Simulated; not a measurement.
# Cu6Rh: what a guessed cell relaxes into, part 3 of 3

The task: take a trial cell of Cu6Rh to zero force and stress.

DFT PBE, scalar-relativistic, plane waves, PAW. Earlier steps stand in the parts before.

### Step 4. Spin check on a coarse mesh

Contents of input.yaml:

```yaml
crystal:
  lattice:
    - [5.5434286091, 0.0, 0.0]
    - [0.0, 5.5434286091, 0.0]
    - [0.0, 0.0, 5.5434286091]
  atoms:
    - { symbol: Cu, position: [0.5, 0.5, 0.1995596488] }
    - { symbol: Cu, position: [0.5, 0.5, 0.8004403512] }
    - { symbol: Cu, position: [0.1995596488, 0.5, 0.5] }
    - { symbol: Cu, position: [0.8004403512, 0.5, 0.5] }
    - { symbol: Cu, position: [0.5, 0.1995596488, 0.5] }
    - { symbol: Cu, position: [0.5, 0.8004403512, 0.5] }
    - { symbol: Rh, position: [0.0, 0.0, 0.0], spin: 1.0 }
basis:
  ecutwfc: 420
kpoints:
  mp_grid: { grid: [4, 4, 4] }
hamiltonian:
  xc: pbe
scf:
  occupations: { method: gaussian, width: 0.1 }
  lower_state_search: "off"
output:
  forces: true
  stress: true
  eigenvalues: true
  populations: true
magnetization:
  spin_polarized: true
```

Command:

```console
> dft run input.yaml --threads 1 --pin off --max-ram 2048MiB --backend cpu --events-out ev --progress --plain --runs-dir out
```

Standard output (excerpt; [...] marks lines left out):

```text
[...]
SCF converged after 26 iterations
an eigenvalue changed by more than its tolerance at an iteration that met the thresholds in force, so the SCF went on 1 time: the last check found none over its tolerance
Magnetization: 1.6319 μB (66.3160 up, 64.6840 down)
Absolute magnetization: 1.6829 μB (∫|ρ↑−ρ↓|, with the PAW one-centre terms)
[...]
        0.000000       0.000000       0.920029
  P = ⅓ Tr σ = 0.9200 GPa (9.200 kbar)
--- Band table (eV; the first three rows and the last of 20) ---
[...]
--- Löwdin populations: 7 sites ---
  site symbol       q [e]    m [muB]
     0     Cu     18.9116     0.0127
     1     Cu     18.9116     0.0127
     2     Cu     18.9116     0.0127
     3     Cu     18.9116     0.0127
     4     Cu     18.9116     0.0127
     5     Cu     18.9116     0.0127
     6     Rh     16.9026     1.5885
  spilling = 0.004792 (of n_electrons = 131.000000)
```

Run time: 43 s. Hardware: 1 thread of Arm Neoverse V2, shared host; peak memory 0.58 GiB.

By site:

```tsv
atom	moment in the atom's sphere (μB)	Löwdin electrons
Cu1	0.01	18.91
Cu2	0.01	18.91
Cu3	0.01	18.91
Cu4	0.01	18.91
Cu5	0.01	18.91
Cu6	0.01	18.91
Rh7	1.58	16.90
```

The Löwdin counts miss 0.63 of the 131 electrons, which the atomic orbitals do not span, so they are no charges.

The same cell is solved with trial moments on Rh. The largest site moment that stays is 1.58 μB and the cell's total 1.63 μB. The workflow keeps spin only above 0.25 μB on a site, so spin is kept from here on.

### Step 5. Final relaxation

The end of the coarse run is made exact in the group found at a tolerance of 0.06 Å and reduced to its primitive cell.

input.yaml: that of step 4 with these lines changed.

```diff
@@ -12,3 +12,3 @@
     - { symbol: Cu, position: [0.5, 0.8004403512, 0.5] }
-    - { symbol: Rh, position: [0.0, 0.0, 0.0], spin: 1.0 }
+    - { symbol: Rh, position: [0.0, 0.0, 0.0], spin: 1.74 }
 basis:
@@ -16,3 +16,3 @@
 kpoints:
-  mp_grid: { grid: [4, 4, 4] }
+  mp_grid: { grid: [8, 8, 8] }
 hamiltonian:
@@ -21,3 +21,2 @@
   occupations: { method: gaussian, width: 0.1 }
-  lower_state_search: "off"
 output:
@@ -29 +28,6 @@
   spin_polarized: true
+relax:
+  adjacent_minimum: "off"
+  f_tol: 0.01
+  max_steps: 80
+  cell: { stress_tol: 0.05 }
```

Command:

```console
> dft run input.yaml --threads 1 --pin off --max-ram 2048MiB --backend cpu --events-out ev --progress --plain --runs-dir out
```

Standard output:

```text
Warning: RAYON_NUM_THREADS=1 ignored (pool sized by the plan → 1); use --threads N
[... 9 set-up lines as earlier in the session ...]
Crystal: 7 atoms, lattice volume = 170.347 Å³
Basis set: ecut = 420 eV, 3287 PW (Γ), exchange–correlation on 80×80×80 points (8 copies of the dense FFT grid, shifted against one another)
Bands: 80, of which v1, the nominal top of the filled ones, is band 66 counted from 1 (65 counted from 0)
[... 1 set-up line as earlier in the session ...]
Space group: Pm-3m (ITA 221), of the structure as read, at distance tolerance 5.5e-5 Å
Magnetic group: BNS 221.92 (UNI 1594), of the structure as read, at distance tolerance 5.5e-5 Å
k-points: 35 of 512
[... 5 set-up lines as earlier in the session ...]
Initial density: superposition of atomic densities (chi_scale 0.1, normalization cell)
Starting moments: Σ|m| = 1.74 μB on 1 of 7 sites
[... 2 set-up lines as earlier in the session ...]
SCF iter   1: F=—  HF=-46146.731748 eV  |F-HF|=—  |Δ(HF+E_count)|=         —  Δρ=7.88e-2 (↑7.88e-2 ↓7.53e-2)  dr2=2.63e1  dr2_m=3.84e-2  M=1.188 μB ∫|m|=1.643 μB  β_m=0.30  ethr=3.10e-3  ⟨swp⟩=5.3  Hψ=20563  notcnv=0  defer=50
Mixer restart at iter 1: flushing history
preconditioner: auto → none  [metal: Δε(μ)=0.006 eV  Ē_g=6.000 eV  σ=0.100 eV  W_gap=0.03  n_scr=56 (ndim 8)  ℏωp=24.6 eV  f_vac=0.300  D(μ)=15.26/eV (n_scr^D=178)  sad-step TF]
SCF iter   2: F=—  HF=-46144.244560 eV  |F-HF|=—  |Δ(HF+E_count)|=    2.49e0  Δρ=1.22e-2 (↑1.12e-2 ↓1.22e-2)  dr2=9.62e-1  dr2_m=1.16e-2  M=1.523 μB ∫|m|=1.704 μB  β_m=0.29  ethr=3.10e-3  ⟨swp⟩=2.8  Hψ=11170  notcnv=0  defer=460
SCF iter   3: F=—  HF=-46143.552299 eV  |F-HF|=—  |Δ(HF+E_count)|=   6.92e-1  Δρ=1.34e-2 (↑1.22e-2 ↓1.34e-2)  dr2=9.38e-1  dr2_m=1.46e-2  M=1.321 μB ∫|m|=1.596 μB  β_m=0.39  ethr=7.35e-4  ⟨swp⟩=2.2  Hψ=9535  notcnv=0  defer=502
SCF iter   4: F=—  HF=-46143.468024 eV  |F-HF|=—  |Δ(HF+E_count)|=   8.43e-2  Δρ=1.19e-2 (↑7.82e-3 ↓1.19e-2)  dr2=8.95e-1  dr2_m=2.76e-2  M=1.484 μB ∫|m|=1.698 μB  β_m=0.31  ethr=7.16e-4  ⟨swp⟩=2.0  Hψ=7085  notcnv=0  defer=493
SCF iter   5: F=—  HF=-46143.329015 eV  |F-HF|=—  |Δ(HF+E_count)|=   1.39e-1  Δρ=6.86e-3 (↑2.18e-3 ↓6.86e-3)  dr2=3.41e-2  dr2_m=1.99e-2  M=1.364 μB ∫|m|=1.599 μB  β_m=0.49  ethr=6.83e-4  ⟨swp⟩=2.0  Hψ=7372  notcnv=0  defer=489
SCF iter   6: F=—  HF=-46143.349190 eV  |F-HF|=—  |Δ(HF+E_count)|=         —  Δρ=6.14e-3 (↑2.48e-3 ↓6.14e-3)  dr2=3.44e-2  dr2_m=1.59e-2  M=1.382 μB ∫|m|=1.577 μB  β_m=0.49  ethr=2.60e-5  ⟨swp⟩=2.1  Hψ=9112  notcnv=0  defer=489
Mixer restart at iter 6: flushing history
SCF iter   7: F=—  HF=-46143.366036 eV  |F-HF|=—  |Δ(HF+E_count)|=   1.68e-2  Δρ=6.25e-3 (↑3.33e-3 ↓6.25e-3)  dr2=1.62e-1  dr2_m=1.17e-2  M=1.252 μB ∫|m|=1.458 μB  β_m=0.28  ethr=2.60e-5  ⟨swp⟩=2.0  Hψ=9054  notcnv=0  defer=491  recentre
SCF iter   8: F=—  HF=-46143.356671 eV  |F-HF|=—  |Δ(HF+E_count)|=   9.37e-3  Δρ=5.90e-3 (↑2.43e-3 ↓5.90e-3)  dr2=4.98e-2  dr2_m=1.38e-2  M=1.413 μB ∫|m|=1.591 μB  β_m=0.06  ethr=2.60e-5  ⟨swp⟩=2.0  Hψ=9638  notcnv=0  defer=496
SCF iter   9: F=—  HF=-46143.355695 eV  |F-HF|=—  |Δ(HF+E_count)|=   9.75e-4  Δρ=4.38e-3 (↑9.80e-4 ↓4.38e-3)  dr2=5.67e-3  dr2_m=9.03e-3  M=1.371 μB ∫|m|=1.550 μB  β_m=0.07  ethr=2.60e-5  ⟨swp⟩=1.9  Hψ=6032  notcnv=0  defer=489
SCF iter  10: F=—  HF=-46143.361432 eV  |F-HF|=—  |Δ(HF+E_count)|=   5.74e-3  Δρ=3.04e-3 (↑4.52e-4 ↓3.04e-3)  dr2=2.20e-3  dr2_m=4.42e-3  M=1.387 μB ∫|m|=1.547 μB  β_m=0.18  ethr=4.33e-6  ⟨swp⟩=2.1  Hψ=8924  notcnv=0  defer=489
SCF iter  11: F=—  HF=-46143.366642 eV  |F-HF|=—  |Δ(HF+E_count)|=   5.21e-3  Δρ=7.46e-4 (↑4.43e-4 ↓7.46e-4)  dr2=3.31e-4  dr2_m=4.93e-4  M=1.441 μB ∫|m|=1.569 μB  β_m=0.51  ethr=1.68e-6  ⟨swp⟩=2.1  Hψ=10219  notcnv=0  defer=491
SCF iter  12: F=—  HF=-46143.366903 eV  |F-HF|=—  |Δ(HF+E_count)|=   2.61e-4  Δρ=5.90e-4 (↑2.88e-4 ↓5.90e-4)  dr2=2.64e-4  dr2_m=2.13e-4  M=1.446 μB ∫|m|=1.571 μB  β_m=0.53  ethr=2.53e-7  ⟨swp⟩=2.0  Hψ=8585  notcnv=0  defer=491
SCF iter  13: F=—  HF=-46143.366965 eV  |F-HF|=—  |Δ(HF+E_count)|=   6.18e-5  Δρ=3.92e-4 (↑3.59e-5 ↓3.92e-4)  dr2=3.92e-5  dr2_m=6.60e-5  M=1.452 μB ∫|m|=1.574 μB  β_m=0.61  ethr=2.02e-7  ⟨swp⟩=2.0  Hψ=9105  notcnv=0  defer=491
SCF iter  14: F=—  HF=-46143.366849 eV  |F-HF|=—  |Δ(HF+E_count)|=   1.17e-4  Δρ=5.20e-5 (↑1.81e-5 ↓5.20e-5)  dr2=2.94e-6  dr2_m=1.56e-6  M=1.460 μB ∫|m|=1.579 μB  β_m=0.59  ethr=2.99e-8  ⟨swp⟩=2.8  Hψ=9910  notcnv=0  defer=491
SCF iter  15: F=—  HF=-46143.366850 eV  |F-HF|=—  |Δ(HF+E_count)|=   1.48e-6  Δρ=1.36e-5 (↑4.93e-6 ↓1.36e-5)  dr2=1.33e-7  dr2_m=9.50e-8  M=1.459 μB ∫|m|=1.579 μB  β_m=0.71  ethr=2.25e-9  ⟨swp⟩=2.0  Hψ=9811  notcnv=0  defer=491
SCF iter  16: F=—  HF=-46143.366850 eV  |F-HF|=—  |Δ(HF+E_count)|=   1.43e-7  Δρ=4.61e-6 (↑1.66e-6 ↓4.61e-6)  dr2=7.13e-8  dr2_m=1.41e-8  M=1.459 μB ∫|m|=1.579 μB  β_m=0.70  ethr=1.02e-10  ⟨swp⟩=2.1  Hψ=9826  notcnv=0  defer=491
SCF iter  17: F=—  HF=-46143.366850 eV  |F-HF|=—  |Δ(HF+E_count)|=   1.35e-8  Δρ=3.96e-6 (↑2.60e-6 ↓3.96e-6)  dr2=3.64e-8  dr2_m=2.72e-9  M=1.459 μB ∫|m|=1.579 μB  β_m=0.61  ethr=5.44e-11  ⟨swp⟩=2.0  Hψ=8218  notcnv=0  defer=491
SCF iter  18: F=-46143.366850 eV  HF=-46143.366850 eV  |F-HF|=8.67e-9  |Δ(HF+E_count)|=   2.72e-9  Δρ=1.71e-6 (↑6.34e-7 ↓1.71e-6)  dr2=9.81e-9  dr2_m=1.23e-9  M=1.459 μB ∫|m|=1.579 μB  ethr=2.78e-11  ⟨swp⟩=7.7  Hψ=22147  notcnv=0
SCF 1 converged in 18 iterations: F = -46143.366850 eV  dr2 = 9.81e-9
relax step   1: F+E_penalty+E_count = -46143.36685016 eV  Δ(F+E_penalty+E_count) = +0.000e0 eV  max|allowed force component| = 3.803e-2 eV/Å  Δτ_max = 0.0000 Å  P = +0.863 GPa  Ω = 170.347 Å³  (18 SCF iters, dr2 threshold 1.00e-7 eV, accepted)
[... 17 lines left out ...]
relax step   2: F+E_penalty+E_count = -46143.37181467 eV  Δ(F+E_penalty+E_count) = -4.965e-3 eV  max|allowed force component| = 2.584e-2 eV/Å  Δτ_max = 0.0005 Å  P = +0.573 GPa  Ω = 171.579 Å³  energy of the carried Pulay correction = -4.397e-4 eV  (9 SCF iters, dr2 threshold 7.00e-7 eV, accepted)
[... 13 lines left out ...]
relax step   3: F+E_penalty+E_count = -46143.37541685 eV  Δ(F+E_penalty+E_count) = -3.602e-3 eV  max|allowed force component| = 1.338e-3 eV/Å  Δτ_max = 0.0010 Å  P = +0.023 GPa  Ω = 174.059 Å³  energy of the carried Pulay correction = -1.316e-3 eV  (9 SCF iters, dr2 threshold 7.00e-7 eV, accepted)
[... 20 lines left out ...]
relax step   4: F+E_penalty+E_count = -46143.37665367 eV  Δ(F+E_penalty+E_count) = -1.237e-3 eV  max|allowed force component| = 1.409e-3 eV/Å  Δτ_max = 0.0000 Å  P = +0.016 GPa  Ω = 174.059 Å³  stress off target by 1.63e-2 GPa  SCF on the basis re-selected at this cell (its energy is not comparable with the rows above)  (15 SCF iters)
basis re-selected at this cell: Δ(F+E_penalty+E_count) = -1.237e-3 eV, ΔP = -0.007 GPa vs the last step (what re-selecting the basis moved, of the pressure what is left beyond the Pulay correction that the steps carried, after the strain that the cell walked since its last selection, with what the two solves' SCF thresholds leave and, on support functions, any second-order correction that the steps lacked; it is no measure of the basis error at this ecutwfc). This SCF's stress stands 1.63e-2 GPa from its target on what of the cell is left free (relax.cell.stress_tol is 5.00e-2 GPa) and its largest allowed force component is 1.41e-3 eV/Å (relax.f_tol is 1.00e-2 eV/Å): within both
SCF converged after 15 iterations
Magnetization: 1.4866 μB (66.2433 up, 64.7567 down)
Absolute magnetization: 1.5986 μB (∫|ρ↑−ρ↓|, with the PAW one-centre terms)
Spin contamination: 0.1081 ħ² per cell (⟨S²⟩ above its minimum at these occupations)
Per-site moments (μB) at R_I (Å): [(0.0004928276071465172, 0.9204968408661295), (0.00049282760714646, 0.9204968408661295), (0.0004928276071464229, 0.9204968408661295), (0.0004928276071464376, 0.9204968408661295), (0.0004928276071467688, 0.9204968408661295), (0.0004928276071467734, 0.9204968408661295), (1.5233523931318687, 1.692362177790414)]
Free energy (F): -46143.376654 eV
Harris-Foulkes:  -46143.376654 eV  (|F-HF|=4.37e-11)
Internal energy: -46143.341131 eV  (E = F + TS)
E sigma→0 (E₀):  -46143.358892 eV
Entropy (-TS):   -0.035523 eV (-5.075 meV/atom)
Fermi energy:    6.166215 eV
--- Per-component energies (eV) ---
  E_band       = -3626.629960
  E_kinetic    = 2371.628569
  E_local      = -42002.605131  (includes V_loc(G=0)·N_el)
  E_nonlocal   = 2725.910616
  E_hartree    = 18628.080558
  E_xc         = -743.837867
  E_vxc        = -950.400025  (∫ρ·V_xc dr)
  E_paw        = -13589.394986  (= ΣΔE_a)
  E_vpaw       = -3027.327353  (= ΣTr[D̂ρ^β])
  E_aug_tail   = 0.002572  (compensation charges beyond the density's cutoff)
  E_ewald      = -13533.125462
  E_smearing   = -0.035523  (= −TS)
  E_closure    = 0.000000  (closes the sum)
  Σ components = -46143.376654   (vs F -46143.376654, Δ=0.00e0)
--- Forces (eV/Å), atoms counted from 1 ---
  atom   1  Cu    -0.00000000     0.00000000     0.00140869
  atom   2  Cu     0.00000000    -0.00000000    -0.00140869
  atom   3  Cu     0.00140869     0.00000000     0.00000000
  atom   4  Cu    -0.00140869    -0.00000000    -0.00000000
  atom   5  Cu     0.00000000     0.00140869     0.00000000
  atom   6  Cu    -0.00000000    -0.00140869    -0.00000000
  atom   7  Rh    -0.00000000     0.00000000     0.00000000
  max |Σ_I F_I| component: 2.55e-17 eV/Å
--- Stress (GPa, compression-positive) ---
        0.016301       0.000000      -0.000000
        0.000000       0.016301       0.000000
       -0.000000       0.000000       0.016301
  P = ⅓ Tr σ = 0.0163 GPa (0.163 kbar)
--- Band table (eV; the first three rows and the last of 70) ---
  k-point 0 ↑: bands = ["-105.8805", "-105.8607", "-105.8607", "-105.8523", "-105.8523", "-105.8523", "-71.4502", "-63.5261", "-63.4162", "-63.4162", "-63.3389", "-63.3389", "-63.3389", "-63.2055", "-63.2055", "-63.2055", "-63.1758", "-63.1758", "-63.1758", "-63.1755", "-63.1755", "-63.1755", "-63.1334", "-63.1334", "-63.1334", "-39.4347", "-39.4347", "-39.4347", "-0.5718", "2.2880", "2.5089", "2.5089", "2.5089", "3.1019", "3.1019", "3.1019", "3.2243", "3.2243", "3.3561", "3.3561", "3.4250", "3.5488", "3.5488", "3.5488", "4.2472", "4.2472", "4.2472", "4.2743", "4.2743", "4.2743", "4.3228", "4.3228", "4.3228", "4.6099", "4.6099", "4.6699", "4.6699", "4.9119", "5.1654", "5.1654", "5.1654", "5.2465", "5.2465", "5.2465", "6.0995", "6.3897", "6.3897", "6.3897", "6.8488", "6.8488", "9.2149", "11.6805", "11.6805", "11.6805", "12.2495", "12.2495", "12.2495", "12.5376", "12.5376", "12.5376"]
[... 3 lines left out ...]
--- Relaxed structure (3 steps of the walk, 3 accepted, 1 SCFs on fresh bases) ---
  F+E_penalty+E_count = -46143.37665367 eV   max|allowed force component| = 1.409e-3 eV/Å   (the final SCF, on the basis selected at the relaxed cell)
  cell:  # Å, volume = 174.0594 Å³
    - [5.583405697775045, 6.419766481290786e-35, -6.419766481290786e-35]
    - [-3.5308715647099323e-34, 5.583405697775045, 0.0]
    - [2.5679065925163143e-34, 0.0, 5.583405697775045]
  atoms:
    - { symbol: Cu, position: [0.5, 0.5, 0.19983390190489309] }
    - { symbol: Cu, position: [0.5, 0.5, 0.8001660980951069] }
    - { symbol: Cu, position: [0.19983390190489309, 0.5, 0.5] }
    - { symbol: Cu, position: [0.8001660980951069, 0.5, 0.5] }
    - { symbol: Cu, position: [0.5, 0.19983390190489309, 0.5] }
    - { symbol: Cu, position: [0.5, 0.8001660980951069, 0.5] }
    - { symbol: Rh, position: [-8.382142292941121e-21, -6.204031579538227e-36, 5.5880948619606245e-21] }
--- Löwdin populations: 7 sites ---
  site symbol       q [e]    m [muB]
     0     Cu     18.9142     0.0017
     1     Cu     18.9142     0.0017
     2     Cu     18.9142     0.0017
     3     Cu     18.9142     0.0017
     4     Cu     18.9142     0.0017
     5     Cu     18.9142     0.0017
     6     Rh     16.8866     1.5147
  spilling = 0.004797 (of n_electrons = 131.000000)
```

Wall time 6.6 min (1 thread of Arm Neoverse V2, shared host); peak memory 0.9 GiB.

Step by step:

```csv
step,energy from step 1 (eV/cell),largest force component (eV/Å),pressure (GPa),volume (Å³)
1,0.0000,0.0380,0.86,170.35
2,-0.0050,0.0258,0.57,171.58
3,-0.0086,0.0013,0.02,174.06
4,-0.0098,0.0014,0.02,174.06
```

Step 1 is the start. Step 4 repeats the geometry before it on a plane-wave basis chosen anew for that cell, so its energy need not be comparable with the rows above.

|  | before | after | change |
| --- | --- | --- | --- |
| a (Å) | 5.543 | 5.583 | +0.7 % |
| b (Å) | 5.543 | 5.583 | +0.7 % |
| c (Å) | 5.543 | 5.583 | +0.7 % |
| volume (Å³/atom) | 24.34 | 24.87 | +2.2 % |
| shortest distance (Å) | 2.212 | 2.232 | +0.9 % |
| space group (0.01 Å) | Pm-3m | Pm-3m | same |

Forces and stress were held to the start's 48 operations: a distortion of lower symmetry was not tested.

Per atom:

```tsv
atom	moment in the atom's sphere (μB)	Löwdin electrons
Cu1	0.00	18.91
Cu2	0.00	18.91
Cu3	0.00	18.91
Cu4	0.00	18.91
Cu5	0.00	18.91
Cu6	0.00	18.91
Rh7	1.52	16.89
```

The Löwdin counts miss 0.63 of the 131 electrons, which the atomic orbitals do not span, so they are no charges.

### Step 6. What came out

What follows sums up all 3 parts. Changes of volume or cell count from the first structure of part 1.

| quantity | value |
| --- | --- |
| symmetry at the end (tolerance 0.05 Å) | space group Pm-3m (No. 221) |
| conventional cell | a = 5.583 Å, b = 5.583 Å, c = 5.583 Å, α = 90.00°, β = 90.00°, γ = 90.00° |
| volume | 24.87 Å³/atom |
| energy over the elements | +1.51 eV/atom |
| gap on the mesh | none (metal) |
| total moment | 1.49 μB/cell |

The space group Pm-3m (No. 221) is kept, and the volume per atom grows by 97.9 % from the first guess. With a positive formation energy it can't be a ground state. No finished test with a distortion of lower symmetry is shown, so the end may be a saddle point. Where forces pass 15 eV/Å atoms stand far too close, the PAW spheres overlap strongly and those numbers are rough. Other magnetic orders were not searched.
